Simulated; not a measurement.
# Li2GeBr6: a trial structure relaxed, part 2 of 3

Where does this trial cell of Li2GeBr6 go when cell and atoms are let free?

DFT PBE, scalar-relativistic, plane waves, PAW. The steps go on from the part before.

### 3 Rough relaxation on the coarse mesh

Contents of input.yaml:

```yaml
crystal:
  lattice:
    - [0.0, 4.84335555, 4.84335555]
    - [4.84335555, 0.0, 4.84335555]
    - [4.84335555, 4.84335555, 0.0]
  atoms:
    - { symbol: Li, position: [0.25, 0.25, 0.25] }
    - { symbol: Li, position: [0.75, 0.75, 0.75] }
    - { symbol: Ge, position: [0.0, 0.0, 0.0] }
    - { symbol: Br, position: [0.76980001, 0.23019999, 0.23019999] }
    - { symbol: Br, position: [0.23019999, 0.76980001, 0.23019999] }
    - { symbol: Br, position: [0.23019999, 0.76980001, 0.76980001] }
    - { symbol: Br, position: [0.76980001, 0.23019999, 0.76980001] }
    - { symbol: Br, position: [0.23019999, 0.23019999, 0.76980001] }
    - { symbol: Br, position: [0.76980001, 0.76980001, 0.23019999] }
basis:
  ecutwfc: 420
kpoints:
  mp_grid: { grid: [4, 4, 4] }
hamiltonian:
  xc: pbe
scf:
  occupations: { method: gaussian, width: 0.1 }
  lower_state_search: "off"
output:
  forces: true
  stress: true
  eigenvalues: true
relax:
  adjacent_minimum: "off"
  f_tol: 0.04
  max_steps: 70
  cell: { stress_tol: 0.4 }
```

The run is started by

```
dft run input.yaml --threads 1 --pin off --max-ram 2048MiB --backend cpu --events-out ev --progress --plain --runs-dir out
```

What it wrote:

```text
Warning: RAYON_NUM_THREADS=1 ignored (pool sized by the plan → 1); use --threads N
Engine: dft, aarch64-unknown-linux-gnu
Pseudopotentials: kind: paw
Pseudopotential: Li, paw, valence charge 3, recommended cutoff 420 eV (normal), Li.paw
Pseudopotential: Ge, paw, valence charge 14, recommended cutoff 420 eV (normal), Ge.paw
Pseudopotential: Br, paw, valence charge 7, recommended cutoff 420 eV (normal), Br.paw
Functional definition: PBE
  parameter kappa = 0.804
  parameter beta = 0.06672455060314922
  exchange = pbe_x(kappa = kappa, mu = beta*pi^2/3)
  correlation = pbe_c(beta = beta)
Crystal: 9 atoms, lattice volume = 227.232 Å³
Basis set: ecut = 420 eV, 4477 PW (Γ), exchange–correlation on 96×96×96 points (8 copies of the dense FFT grid, shifted against one another)
Bands: 40, of which v1, the nominal top of the filled ones, is band 31 counted from 1 (30 counted from 0)
Symmetry: 48 space group operations
Space group: Fm-3m (ITA 225), of the structure as read, at distance tolerance 6.1e-5 Å
k-points: 8 of 64
Non-local potential: Li, projectors of the file, l = 0: 3, l = 1: 2, l = 2: 1
Non-local potential: Ge, projectors of the file, l = 0: 2, l = 1: 2, l = 2: 3, l = 3: 1
Non-local potential: Br, projectors of the file, l = 0: 2, l = 1: 2, l = 2: 2
PAW form: soft (Blöchl's): semilocal exchange-correlation on the pseudo side does not see the compensation charge
PAW one-centre angular grid: Li, 110 points (default); XC on 64 Gauss nodes
PAW one-centre angular grid: Ge, 590 points (default); XC on 64 Gauss nodes
PAW one-centre angular grid: Br, 110 points (default); XC on 64 Gauss nodes
Initial density: superposition of atomic densities (neutral atoms: chi_scale 0, normalization atom), corrected by the library's trained network
Initial wavefunctions: pseudopotential atomic-orbital guess
Functional: x = pbe(κ = 0.804, μ = 0.2195149727645171), c = pbe(β = 0.06672455060314922)
SCF iter   1: F=—  HF=-21406.963585 eV  |F-HF|=—  |Δ(HF+E_count)|=         —  Δρ=1.50e-3  dr2=5.49e-3  ethr=1.77e-3  ⟨swp⟩=9.1  Hψ=1717  notcnv=0  defer=7
preconditioner: auto → Resta (q_TF=auto, 2.197 Å⁻¹)  ε∞=3.4  [insulator: Δε(μ)=1.607 eV  Ē_g=11.124 eV  σ=0.100 eV  W_gap=1.00  n_scr=50 (ndim 8)  ℏωp=17.1 eV  f_vac=0.015  D(μ)=0.00/eV (n_scr^D=0)  ε∞_Penn≈3.4]
SCF iter   2: F=—  HF=-21406.967944 eV  |F-HF|=—  |Δ(HF+E_count)|=   4.36e-3  Δρ=7.07e-4  dr2=1.92e-3  ethr=8.86e-6  ⟨swp⟩=3.0  Hψ=631  notcnv=0  defer=7
SCF iter   3: F=—  HF=-21406.967894 eV  |F-HF|=—  |Δ(HF+E_count)|=   4.95e-5  Δρ=2.89e-4  dr2=4.26e-4  ethr=3.10e-6  ⟨swp⟩=2.0  Hψ=426  notcnv=0  defer=7
SCF iter   4: F=—  HF=-21406.967814 eV  |F-HF|=—  |Δ(HF+E_count)|=   8.04e-5  Δρ=1.21e-4  dr2=6.86e-5  ethr=6.87e-7  ⟨swp⟩=2.1  Hψ=473  notcnv=0  defer=7
SCF iter   5: F=—  HF=-21406.967692 eV  |F-HF|=—  |Δ(HF+E_count)|=   1.22e-4  Δρ=4.52e-5  dr2=8.30e-6  ethr=1.11e-7  ⟨swp⟩=2.0  Hψ=478  notcnv=0  defer=7
SCF iter   6: F=—  HF=-21406.967690 eV  |F-HF|=—  |Δ(HF+E_count)|=   1.80e-6  Δρ=1.87e-5  dr2=7.79e-7  ethr=1.34e-8  ⟨swp⟩=2.0  Hψ=515  notcnv=0  defer=7
SCF iter   7: F=-21406.967691 eV  HF=-21406.967691 eV  |F-HF|=1.70e-8  |Δ(HF+E_count)|=   1.23e-6  Δρ=4.48e-6  dr2=8.96e-8  ethr=1.61e-10  ⟨swp⟩=11.4  Hψ=1856  notcnv=0
SCF 1 converged in 7 iterations: F = -21406.967691 eV  dr2 = 8.96e-8
relax step   1: F+E_penalty+E_count = -21406.96769145 eV  Δ(F+E_penalty+E_count) = +0.000e0 eV  max|allowed force component| = 4.396e0 eV/Å  Δτ_max = 0.0000 Å  P = +14.518 GPa  Ω = 227.232 Å³  (7 SCF iters, dr2 threshold 1.00e-7 eV, accepted)
Crystal: 9 atoms, lattice volume = 242.456 Å³
Basis set: ecut = 420 eV, 4693 PW (Γ), exchange–correlation on 96×96×96 points (8 copies of the dense FFT grid, shifted against one another)
Initial density: handed on by an earlier stage of this run
Initial wavefunctions: those handed on with the density
iter 1 solved again at ethr=3.37e-4 eV; its pass at ethr=3.10e-3 eV (dr2=2.09e-1 eV) is discarded
SCF iter   1: F=—  HF=-21409.777505 eV  |F-HF|=—  |Δ(HF+E_count)|=         —  Δρ=9.21e-3  dr2=2.08e-1  ethr=3.37e-4  ⟨swp⟩=2.0  Hψ=1900  notcnv=0
preconditioner: auto → Kerker (q_TF=auto, 2.174 Å⁻¹)  [metal: Δε(μ)=0.124 eV  Ē_g=10.337 eV  σ=0.100 eV  W_gap=0.49  n_scr=50 (ndim 8)  ℏωp=16.5 eV  f_vac=0.016  D(μ)=0.61/eV (n_scr^D=0)]
SCF iter   2: F=—  HF=-21409.754996 eV  |F-HF|=—  |Δ(HF+E_count)|=   2.25e-2  Δρ=5.01e-3  dr2=5.90e-2  ethr=3.36e-4  ⟨swp⟩=2.1  Hψ=509  notcnv=0
preconditioner: auto → Resta (q_TF=auto, 2.174 Å⁻¹)  ε∞=3.6  [insulator: Δε(μ)=0.757 eV  Ē_g=10.335 eV  σ=0.100 eV  W_gap=0.72  n_scr=50 (ndim 8)  ℏωp=16.5 eV  f_vac=0.018  D(μ)=0.78/eV (n_scr^D=0)  ε∞_Penn≈3.6]
SCF iter   3: F=—  HF=-21409.750350 eV  |F-HF|=—  |Δ(HF+E_count)|=   4.65e-3  Δρ=1.29e-3  dr2=4.31e-3  ethr=9.52e-5  ⟨swp⟩=2.0  Hψ=565  notcnv=0
SCF iter   4: F=—  HF=-21409.748254 eV  |F-HF|=—  |Δ(HF+E_count)|=   2.10e-3  Δρ=2.96e-4  dr2=3.76e-4  ethr=6.94e-6  ⟨swp⟩=2.0  Hψ=478  notcnv=0
SCF iter   5: F=—  HF=-21409.748277 eV  |F-HF|=—  |Δ(HF+E_count)|=   2.32e-5  Δρ=8.07e-5  dr2=2.04e-5  ethr=6.06e-7  ⟨swp⟩=2.0  Hψ=601  notcnv=0  defer=2
SCF iter   6: F=—  HF=-21409.748302 eV  |F-HF|=—  |Δ(HF+E_count)|=   2.50e-5  Δρ=1.55e-5  dr2=1.10e-6  ethr=3.29e-8  ⟨swp⟩=2.0  Hψ=499  notcnv=0  defer=2
SCF iter   7: F=-21409.748303 eV  HF=-21409.748303 eV  |F-HF|=1.07e-7  |Δ(HF+E_count)|=   9.66e-7  Δρ=4.71e-6  dr2=1.10e-7  ethr=1.45e-9  ⟨swp⟩=10.1  Hψ=1551  notcnv=0
SCF 2 converged in 7 iterations: F = -21409.748303 eV  dr2 = 1.10e-7
relax step   2: F+E_penalty+E_count = -21409.74830317 eV  Δ(F+E_penalty+E_count) = -2.781e0 eV  max|allowed force component| = 1.486e-1 eV/Å  Δτ_max = 0.1965 Å  P = +2.140 GPa  Ω = 242.456 Å³  energy of the carried Pulay correction = -1.607e-3 eV  (7 SCF iters, dr2 threshold 9.00e-7 eV, accepted)
Crystal: 9 atoms, lattice volume = 278.839 Å³
Basis set: ecut = 420 eV, 5577 PW (Γ), exchange–correlation on 96×96×96 points (8 copies of the dense FFT grid, shifted against one another)
iter 1 solved again at ethr=3.05e-4 eV; its pass at ethr=3.10e-3 eV (dr2=1.89e-1 eV) is discarded
SCF iter   1: F=—  HF=-21409.981536 eV  |F-HF|=—  |Δ(HF+E_count)|=         —  Δρ=5.89e-3  dr2=1.86e-1  ethr=3.05e-4  ⟨swp⟩=2.1  Hψ=1940  notcnv=0
preconditioner: auto → Resta (q_TF=auto, 2.124 Å⁻¹)  ε∞=3.3  [insulator: Δε(μ)=0.571 eV  Ē_g=10.059 eV  σ=0.100 eV  W_gap=1.00  n_scr=58 (ndim 8)  ℏωp=15.4 eV  f_vac=0.077  D(μ)=0.00/eV (n_scr^D=0)  ε∞_Penn≈3.3]
SCF iter   2: F=—  HF=-21409.936379 eV  |F-HF|=—  |Δ(HF+E_count)|=   4.52e-2  Δρ=2.99e-3  dr2=2.47e-2  ethr=3.01e-4  ⟨swp⟩=3.0  Hψ=636  notcnv=0
SCF iter   3: F=—  HF=-21409.930481 eV  |F-HF|=—  |Δ(HF+E_count)|=   5.90e-3  Δρ=1.21e-3  dr2=6.12e-3  ethr=3.98e-5  ⟨swp⟩=2.0  Hψ=424  notcnv=0  defer=1
SCF iter   4: F=—  HF=-21409.929629 eV  |F-HF|=—  |Δ(HF+E_count)|=   8.52e-4  Δρ=3.02e-4  dr2=5.94e-4  ethr=9.87e-6  ⟨swp⟩=2.2  Hψ=425  notcnv=0  defer=1
SCF iter   5: F=—  HF=-21409.929574 eV  |F-HF|=—  |Δ(HF+E_count)|=   5.49e-5  Δρ=1.23e-4  dr2=7.16e-5  ethr=9.58e-7  ⟨swp⟩=2.0  Hψ=465  notcnv=0  defer=1
SCF iter   6: F=—  HF=-21409.929653 eV  |F-HF|=—  |Δ(HF+E_count)|=   7.88e-5  Δρ=2.10e-5  dr2=1.69e-6  ethr=1.15e-7  ⟨swp⟩=2.0  Hψ=512  notcnv=0  defer=1
SCF iter   7: F=-21409.929659 eV  HF=-21409.929659 eV  |F-HF|=3.46e-7  |Δ(HF+E_count)|=   6.23e-6  Δρ=4.64e-6  dr2=9.23e-8  ethr=1.45e-9  ⟨swp⟩=11.2  Hψ=1786  notcnv=0
SCF 3 converged in 7 iterations: F = -21409.929659 eV  dr2 = 9.23e-8
relax step   3: F+E_penalty+E_count = -21409.92965916 eV  Δ(F+E_penalty+E_count) = -1.814e-1 eV  max|allowed force component| = 6.281e-2 eV/Å  Δτ_max = 0.0925 Å  P = -0.271 GPa  Ω = 278.839 Å³  energy of the carried Pulay correction = -5.059e-3 eV  (7 SCF iters, dr2 threshold 9.00e-7 eV, accepted)
Crystal: 9 atoms, lattice volume = 273.049 Å³
Basis set: ecut = 420 eV, 5329 PW (Γ), exchange–correlation on 96×96×96 points (8 copies of the dense FFT grid, shifted against one another)
iter 1 solved again at ethr=5.36e-6 eV; its pass at ethr=3.10e-3 eV (dr2=3.32e-3 eV) is discarded
SCF iter   1: F=—  HF=-21409.941795 eV  |F-HF|=—  |Δ(HF+E_count)|=         —  Δρ=9.40e-4  dr2=3.37e-3  ethr=5.36e-6  ⟨swp⟩=2.0  Hψ=1747  notcnv=0
preconditioner: auto → Resta (q_TF=auto, 2.131 Å⁻¹)  ε∞=3.4  [insulator: Δε(μ)=0.425 eV  Ē_g=10.033 eV  σ=0.100 eV  W_gap=1.00  n_scr=58 (ndim 8)  ℏωp=15.6 eV  f_vac=0.077  D(μ)=0.01/eV (n_scr^D=0)  ε∞_Penn≈3.4]
SCF iter   2: F=—  HF=-21409.940976 eV  |F-HF|=—  |Δ(HF+E_count)|=   8.19e-4  Δρ=4.78e-4  dr2=5.55e-4  ethr=5.36e-6  ⟨swp⟩=2.0  Hψ=462  notcnv=0
SCF iter   3: F=—  HF=-21409.940838 eV  |F-HF|=—  |Δ(HF+E_count)|=   1.38e-4  Δρ=1.70e-4  dr2=1.17e-4  ethr=8.95e-7  ⟨swp⟩=2.0  Hψ=360  notcnv=0
SCF iter   4: F=—  HF=-21409.940661 eV  |F-HF|=—  |Δ(HF+E_count)|=   1.76e-4  Δρ=4.54e-5  dr2=1.19e-5  ethr=1.89e-7  ⟨swp⟩=2.2  Hψ=486  notcnv=0
SCF iter   5: F=—  HF=-21409.940663 eV  |F-HF|=—  |Δ(HF+E_count)|=   2.10e-6  Δρ=1.83e-5  dr2=1.44e-6  ethr=1.91e-8  ⟨swp⟩=2.0  Hψ=493  notcnv=0
SCF iter   6: F=-21409.940665 eV  HF=-21409.940665 eV  |F-HF|=1.14e-7  |Δ(HF+E_count)|=   1.59e-6  Δρ=3.18e-6  dr2=3.88e-8  ethr=3.98e-10  ⟨swp⟩=7.4  Hψ=1609  notcnv=0
the search or the solves at the SCF's close seem to have found levels that the self-consistency loop had missed (the run counts 1). By its estimate they hold under 1e-12 electrons; where the run keeps them, the occupations were computed again with them
SCF 4 converged in 6 iterations: F = -21409.940665 eV  dr2 = 3.88e-8
relax step   4: F+E_penalty+E_count = -21409.94066501 eV  Δ(F+E_penalty+E_count) = -1.101e-2 eV  max|allowed force component| = 2.088e-2 eV/Å  Δτ_max = 0.0159 Å  P = -0.067 GPa  Ω = 273.049 Å³  energy of the carried Pulay correction = -4.543e-3 eV  (6 SCF iters, dr2 threshold 2.47e-7 eV, accepted)
Basis set: ecut = 420 eV, 5329 PW (Γ), exchange–correlation on 100×100×100 points (8 copies of the dense FFT grid, shifted against one another)
Initial wavefunctions: pseudopotential atomic-orbital guess (no wavefunctions were taken with the density)
iter 1 solved again at ethr=9.73e-7 eV; its pass at ethr=3.10e-3 eV (dr2=6.03e-4 eV) is discarded
SCF iter   1: F=—  HF=-21409.875622 eV  |F-HF|=—  |Δ(HF+E_count)|=         —  Δρ=1.14e-3  dr2=1.22e-4  ethr=9.73e-7  ⟨swp⟩=3.0  Hψ=2385  notcnv=0
preconditioner: auto → Resta (q_TF=auto, 2.131 Å⁻¹)  ε∞=3.4  [insulator: Δε(μ)=0.428 eV  Ē_g=10.052 eV  σ=0.100 eV  W_gap=1.00  n_scr=58 (ndim 8)  ℏωp=15.6 eV  f_vac=0.073  D(μ)=0.01/eV (n_scr^D=0)  ε∞_Penn≈3.4]
SCF iter   2: F=—  HF=-21409.926229 eV  |F-HF|=—  |Δ(HF+E_count)|=   5.06e-2  Δρ=5.72e-4  dr2=2.38e-5  ethr=1.96e-7  ⟨swp⟩=2.0  Hψ=568  notcnv=0
SCF iter   3: F=—  HF=-21409.943267 eV  |F-HF|=—  |Δ(HF+E_count)|=   1.70e-2  Δρ=1.87e-4  dr2=5.71e-6  ethr=3.84e-8  ⟨swp⟩=2.0  Hψ=564  notcnv=0
SCF iter   4: F=—  HF=-21409.945050 eV  |F-HF|=—  |Δ(HF+E_count)|=   1.78e-3  Δρ=4.97e-5  dr2=9.05e-7  ethr=9.21e-9  ⟨swp⟩=2.0  Hψ=562  notcnv=0
SCF iter   5: F=—  HF=-21409.945186 eV  |F-HF|=—  |Δ(HF+E_count)|=   1.36e-4  Δρ=7.28e-6  dr2=3.54e-8  ethr=1.46e-9  ⟨swp⟩=2.0  Hψ=568  notcnv=0
SCF iter   6: F=-21409.945189 eV  HF=-21409.945189 eV  |F-HF|=1.82e-8  |Δ(HF+E_count)|=   2.86e-6  Δρ=7.86e-7  dr2=2.71e-9  ethr=9.29e-12  ⟨swp⟩=8.5  Hψ=1681  notcnv=0
SCF 5 converged in 6 iterations: F = -21409.945189 eV  dr2 = 2.71e-9
relax step   5: F+E_penalty+E_count = -21409.94518926 eV  Δ(F+E_penalty+E_count) = -4.524e-3 eV  max|allowed force component| = 1.992e-2 eV/Å  Δτ_max = 0.0000 Å  P = -0.049 GPa  Ω = 273.049 Å³  stress off target by 4.88e-2 GPa  SCF on the basis re-selected at this cell (its energy is not comparable with the rows above)  (6 SCF iters)
basis re-selected at this cell: Δ(F+E_penalty+E_count) = -4.524e-3 eV, ΔP = +0.018 GPa vs the last step (what re-selecting the basis moved, of the pressure what is left beyond the Pulay correction that the steps carried, after the strain that the cell walked since its last selection, with what the two solves' SCF thresholds leave and, on support functions, any second-order correction that the steps lacked; it is no measure of the basis error at this ecutwfc). The dense FFT grid was sized anew with the basis: this SCF ran on 50×50×50 points, the steps before it on 48×48×48, so part of this shift can come from that change (see relax.cell in the input reference). This SCF's stress stands 4.88e-2 GPa from its target on what of the cell is left free (relax.cell.stress_tol is 4.00e-1 GPa) and its largest allowed force component is 1.99e-2 eV/Å (relax.f_tol is 4.00e-2 eV/Å): within both
SCF converged after 6 iterations
Free energy (F): -21409.945189 eV
Harris-Foulkes:  -21409.945189 eV  (|F-HF|=1.82e-8)
Internal energy: -21409.945138 eV  (E = F + TS)
E sigma→0 (E₀):  -21409.945164 eV
Entropy (-TS):   -0.000051 eV (-0.006 meV/atom)
Fermi energy:    2.099457 eV
--- Per-component energies (eV) ---
  E_band       = -558.897918
  E_kinetic    = 949.273806
  E_local      = -5378.047536  (includes V_loc(G=0)·N_el)
  E_nonlocal   = 775.883933
  E_hartree    = 2107.613251
  E_xc         = -1679.608239
  E_vxc        = -708.131769  (∫ρ·V_xc dr)
  E_paw        = -15545.052124  (= ΣΔE_a)
  E_vpaw       = -413.103367  (= ΣTr[D̂ρ^β])
  E_aug_tail   = 0.000340  (compensation charges beyond the density's cutoff)
  E_ewald      = -2640.008569
  E_smearing   = -0.000051  (= −TS)
  E_closure    = 0.000000  (closes the sum)
  Σ components = -21409.945189   (vs F -21409.945189, Δ=0.00e0)
--- Forces (eV/Å), atoms counted from 1 ---
  atom   1  Li     0.00000000     0.00000000     0.00000000
  atom   2  Li    -0.00000000    -0.00000000    -0.00000000
  atom   3  Ge     0.00000000     0.00000000     0.00000000
  atom   4  Br     0.01991705    -0.00000000    -0.00000000
  atom   5  Br    -0.00000000     0.01991705    -0.00000000
  atom   6  Br    -0.01991705     0.00000000     0.00000000
  atom   7  Br     0.00000000    -0.01991705     0.00000000
  atom   8  Br    -0.00000000     0.00000000     0.01991705
  atom   9  Br     0.00000000    -0.00000000    -0.01991705
  max |Σ_I F_I| component: 2.08e-17 eV/Å
--- Stress (GPa, compression-positive) ---
       -0.048778       0.000000       0.000000
       -0.000000      -0.048778      -0.000000
       -0.000000      -0.000000      -0.048778
  P = ⅓ Tr σ = -0.0488 GPa (-0.488 kbar)
--- Band table (eV; the first three rows and the last of 8) ---
  k-point 0: bands = ["-45.3423", "-45.3423", "-22.8865", "-22.8865", "-22.8505", "-22.8505", "-22.8505", "-12.7500", "-11.7687", "-11.7687", "-11.7687", "-11.3629", "-11.3629", "-6.0544", "-2.0654", "-2.0654", "-2.0654", "-0.9099", "-0.9099", "-0.9099", "0.9321", "0.9321", "0.9321", "1.0057", "1.0057", "1.1404", "1.1404", "1.1404", "1.8625", "1.8625", "1.8625", "2.2906", "4.9836", "5.5517", "6.8995", "6.8995", "6.8995", "9.0087", "9.0087", "9.0477"]
  k-point 1: bands = ["-45.3423", "-45.3423", "-22.8865", "-22.8865", "-22.8505", "-22.8505", "-22.8505", "-12.6923", "-11.8580", "-11.7366", "-11.7366", "-11.4032", "-11.4032", "-5.9250", "-2.2010", "-1.8519", "-1.8519", "-0.8069", "-0.7354", "-0.7354", "0.5196", "0.5933", "0.5933", "0.7250", "0.7250", "1.0407", "1.2074", "1.2074", "1.6617", "1.6617", "1.7171", "2.8715", "5.5124", "5.9127", "6.5930", "7.4414", "7.4414", "8.2170", "8.6193", "8.8566"]
  k-point 2: bands = ["-45.3423", "-45.3423", "-22.8865", "-22.8865", "-22.8505", "-22.8505", "-22.8505", "-12.6207", "-11.9605", "-11.6944", "-11.6944", "-11.4535", "-11.4535", "-5.7878", "-2.3432", "-1.5642", "-1.5642", "-0.6090", "-0.4661", "-0.4661", "-0.0158", "0.1618", "0.1618", "0.3626", "0.3626", "1.2404", "1.2884", "1.2884", "1.4814", "1.4946", "1.4946", "3.3614", "6.1069", "6.3913", "6.6479", "7.3509", "7.3962", "7.9915", "7.9915", "8.7095"]
  k-point 7: bands = ["-45.3423", "-45.3423", "-22.8865", "-22.8865", "-22.8505", "-22.8505", "-22.8505", "-12.5796", "-11.8428", "-11.7893", "-11.7893", "-11.4899", "-11.4182", "-5.6933", "-1.8986", "-1.7330", "-1.7330", "-0.6685", "-0.6685", "-0.0039", "0.0934", "0.1370", "0.3126", "0.3126", "0.7778", "0.8075", "0.8075", "0.9234", "1.0323", "1.4456", "1.4456", "3.7112", "6.8822", "6.8822", "7.3005", "7.4268", "7.5902", "7.8624", "7.8624", "8.0047"]
--- Relaxed structure (4 steps of the walk, 4 accepted, 1 SCFs on fresh bases) ---
  F+E_penalty+E_count = -21409.94518926 eV   max|allowed force component| = 1.992e-2 eV/Å   (the final SCF, on the basis selected at the relaxed cell)
  cell:  # Å, volume = 273.0493 Å³
    - [6.369215041119491e-35, 5.14916753473249, 5.149167534732489]
    - [5.14916753473249, 1.2802122232650168e-33, 5.149167534732489]
    - [5.14916753473249, 5.14916753473249, 2.4394093607487634e-33]
  atoms:
    - { symbol: Li, position: [0.25, 0.25, 0.25] }
    - { symbol: Li, position: [0.7499999999999999, 0.7499999999999999, 0.7500000000000001] }
    - { symbol: Ge, position: [-7.959236149256695e-20, -3.1836944597026105e-19, 3.183694459702621e-19] }
    - { symbol: Br, position: [0.7574264250687965, 0.24257357493120346, 0.24257357493120346] }
    - { symbol: Br, position: [0.24257357493120346, 0.7574264250687965, 0.24257357493120346] }
    - { symbol: Br, position: [0.24257357493120335, 0.7574264250687966, 0.7574264250687968] }
    - { symbol: Br, position: [0.7574264250687966, 0.24257357493120335, 0.7574264250687968] }
    - { symbol: Br, position: [0.24257357493120343, 0.24257357493120343, 0.7574264250687965] }
    - { symbol: Br, position: [0.7574264250687965, 0.7574264250687965, 0.24257357493120346] }
```

Wall time 55 s (1 thread of Arm Neoverse N1, shared host); peak memory 0.52 GiB.

Step by step:

```csv
step,energy from step 1 (eV/cell),largest force component (eV/Å),pressure (GPa),volume (Å³)
1,0.0000,4.3958,14.52,227.23
2,-2.7806,0.1486,2.14,242.46
3,-2.9620,0.0628,-0.27,278.84
4,-2.9730,0.0209,-0.07,273.05
5,-2.9775,0.0199,-0.05,273.05
```

Step 1 is the start. Step 5 repeats the geometry before it on a plane-wave basis chosen anew for that cell, so its energy need not be comparable with the rows above.

Lengths and angles in the start's conventional setting:

|  | before | after | change |
| --- | --- | --- | --- |
| a (Å) | 9.687 | 10.298 | +6.3 % |
| b (Å) | 9.687 | 10.298 | +6.3 % |
| c (Å) | 9.687 | 10.298 | +6.3 % |
| volume (Å³/atom) | 25.25 | 30.34 | +20.2 % |
| shortest distance (Å) | 2.230 | 2.498 | +12.0 % |
| space group (0.01 Å) | Fm-3m | Fm-3m | same |

The run keeps the 48 symmetry operations of the start, so it could not have lowered the symmetry.

[end of part 2 of 3]
